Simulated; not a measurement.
**BaTiO3 (database structure): how the settings move a single-point run**

Aim: see which settings change the result for BaTiO3 (database structure), by how much, and at what cost.

Computed with an electronic-structure code (reference: DFT PBE, plane waves, PAW, scalar-relativistic, no spin polarisation, unless a step's input says otherwise).

1 further run of the same task is left out (it didn't finish).

## Step 1: The starting structure

Symmetry: P4mm, No. 99, tetragonal system. The conventional cell has a = 3.971 Å, b = 3.971 Å, c = 3.988 Å, α = 90.00°, β = 90.00°, γ = 90.00°. Ba (site symmetry 4mm) has 12 O at 2.77 to 2.86 Å as nearest neighbours. Ti (site symmetry 4mm) is surrounded by 6 O at 1.86 to 2.13 Å. Around O (site symmetry 4mm) lie 2 Ti at 1.86 to 2.13 Å. Around O (site symmetry 2mm) lie 2 Ti at 1.99 Å and 4 Ba at 2.77 to 2.86 Å.

Structure file:

```cif
data_structure
_symmetry_space_group_name_H-M 'P4mm'
_symmetry_Int_Tables_number 99
_cell_length_a 3.9708
_cell_length_b 3.9708
_cell_length_c 3.9877
_cell_angle_alpha 90.000
_cell_angle_beta 90.000
_cell_angle_gamma 90.000
_cell_volume 62.87
loop_
_atom_site_label
_atom_site_type_symbol
_atom_site_symmetry_multiplicity
_atom_site_Wyckoff_symbol
_atom_site_fract_x
_atom_site_fract_y
_atom_site_fract_z
_atom_site_occupancy
Ba1 Ba 1 a 0.00000 0.00000 0.00000 1
Ti1 Ti 1 b 0.50000 0.50000 0.48200 1
O1 O 1 b 0.50000 0.50000 0.01600 1
O2 O 2 c 0.50000 0.00000 0.51500 1
```

## Step 2: The reference run

File input.yaml:

```yaml
crystal:
  lattice:
    - [3.97075596, 3.97075596, 0.0]
    - [3.97075596, -3.97075596, 0.0]
    - [0.0, 0.0, 3.98773137]
  atoms:
    - { symbol: Ba, position: [0.0, 0.0, 0.0] }
    - { symbol: Ba, position: [0.5, 0.5, 0.0] }
    - { symbol: Ti, position: [0.0, 0.5, 0.482] }
    - { symbol: Ti, position: [0.5, 0.0, 0.482] }
    - { symbol: O, position: [0.0, 0.5, 0.016] }
    - { symbol: O, position: [0.5, 0.0, 0.016] }
    - { symbol: O, position: [0.25, 0.25, 0.515] }
    - { symbol: O, position: [0.75, 0.75, 0.515] }
    - { symbol: O, position: [0.25, 0.75, 0.515] }
    - { symbol: O, position: [0.75, 0.25, 0.515] }
  symmetry: { tolerance: 0.0003 }
kpoints:
  mp_grid: { grid: [3, 3, 5], shift: [0, 0, 0] }
magnetization:
  spin_polarized: false
scf:
  occupations: { method: cold, width: 0.1275 }
hamiltonian:
  pseudopotentials: { kind: paw }
  xc: pbe
basis:
  ecutwfc: 420
output:
  forces: true
  stress: true
  eigenvalues: true
  write_density: true
  write_potential: true
  elf: true
  volumetric_format: npy
```

Run with:

```sh
dft run input.yaml --threads 1 --pin off --max-ram 2560MiB --backend cpu --events-out ev --progress --plain --runs-dir out
```

## Step 3: Changed: hubbard.sites [{species: Ti, l: d, u_eff: 8.0}], hubbard.double_counting fll

input.yaml, as its differences from that of step 2:

```diff
@@ -26,2 +26,3 @@
   xc: pbe
+  hubbard: { sites: [{ species: Ti, l: d, u_eff: 8.0 }], double_counting: fll }
 basis:
@@ -32,5 +33 @@
   eigenvalues: true
-  write_density: true
-  write_potential: true
-  elf: true
-  volumetric_format: npy
```

## Step 4: Changing settings: mp_grid.shift [0.5, 0.5, 0.5], chi_scale 0.3, ecutrho_ratio 8

input.yaml, as its differences from that of step 2:

```diff
@@ -18,3 +18,3 @@
 kpoints:
-  mp_grid: { grid: [3, 3, 5], shift: [0, 0, 0] }
+  mp_grid: { grid: [3, 3, 5], shift: [0.5, 0.5, 0.5] }
 magnetization:
@@ -23,2 +23,3 @@
   occupations: { method: cold, width: 0.1275 }
+  initial_density: { chi_scale: 0.3 }
 hamiltonian:
@@ -28,2 +29,3 @@
   ecutwfc: 420
+  ecutrho_ratio: 8
 output:
```

## Step 5: Changed: preconditioner ldos

input.yaml, as its differences from that of step 2:

```diff
@@ -23,2 +23,3 @@
   occupations: { method: cold, width: 0.1275 }
+  mixing: { preconditioner: ldos }
 hamiltonian:
@@ -32,5 +33 @@
   eigenvalues: true
-  write_density: true
-  write_potential: true
-  elf: true
-  volumetric_format: npy
```

Before running it: what results should come out? Wanted: for each run, ending; energy change; pressure; gap; force.

The runs gave:

| run | ending | energy change | pressure (GPa) | gap (eV) | force (eV/Å) | cycles | time |
| --- | --- | --- | --- | --- | --- | --- | --- |
| reference | converged | 0 | 6.7 | 1.89 | 0.19 | 6 | 8.6 s |
| 1: hubbard.sites [{species: Ti, l: d, u_eff: 8.0}], hubbard.double_counting fll | converged | +1.35 eV/atom (U changed: no physical gain or loss) | 9.9 | 3.05 | 0.81 | 9 | 11 s |
| 2: mp_grid.shift [0.5, 0.5, 0.5], chi_scale 0.3, ecutrho_ratio 8 | converged | -1.7 meV/atom | 6.7 | 2.48 | 0.18 | 10 | 14 s |
| 3: preconditioner ldos | converged | 0.0 meV/atom | 6.7 | 1.89 | 0.19 | 7 | 7.2 s |

Times don't compare one to one where runs were asked for different outputs or read a saved state (see the inputs); cycles may leave out searches for a lower state.

Residual by cycle in the longest SCF loop of each run; runs are numbered as in the table. The quantity is the density residual dr2, in eV.

| cycle | reference | run 1 | run 2 | run 3 |
| --- | --- | --- | --- | --- |
| 1 | 0.00181 | 10.4 | 752 | 0.00181 |
| 2 | 3.8e-4 | 1.69 | 6.89 | 0.0166 |
| 3 | 3.9e-5 | 0.27 | 2.53 | 0.00245 |
| 4 | 8.4e-6 | 0.0613 | 0.116 | 1.9e-5 |
| 5 | 5.1e-7 | 0.00735 | 0.0209 | 5.2e-7 |
| 6 | 2.0e-8 | 3.7e-4 | 0.00147 | 1.2e-6 |
| 7 | - | 9.7e-5 | 8.4e-5 | 4.0e-8 |
| 8 | - | 2.9e-6 | 1.2e-5 | - |
| 9 | - | 9.2e-8 | 7.2e-7 | - |
| 10 | - | - | 5.3e-9 | - |

What this shows: Of the converged runs whose energies compare with the reference's, «mp_grid.shift [0.5, 0.5, 0.5], chi_scale 0.3, ecutrho_ratio 8» moves the energy most (-1.7 meV/atom). A changed U is a change of model: its shifts are not errors of convergence. The gap of the reference lacks spin-orbit coupling, though the cell holds Ba.

Timing: 4 of the runs behind this (inputs of 10 atoms) needed 7.2 to 14 s of wall time each, on one thread of Arm Neoverse V2. The hosts were shared, and the program was a development build.
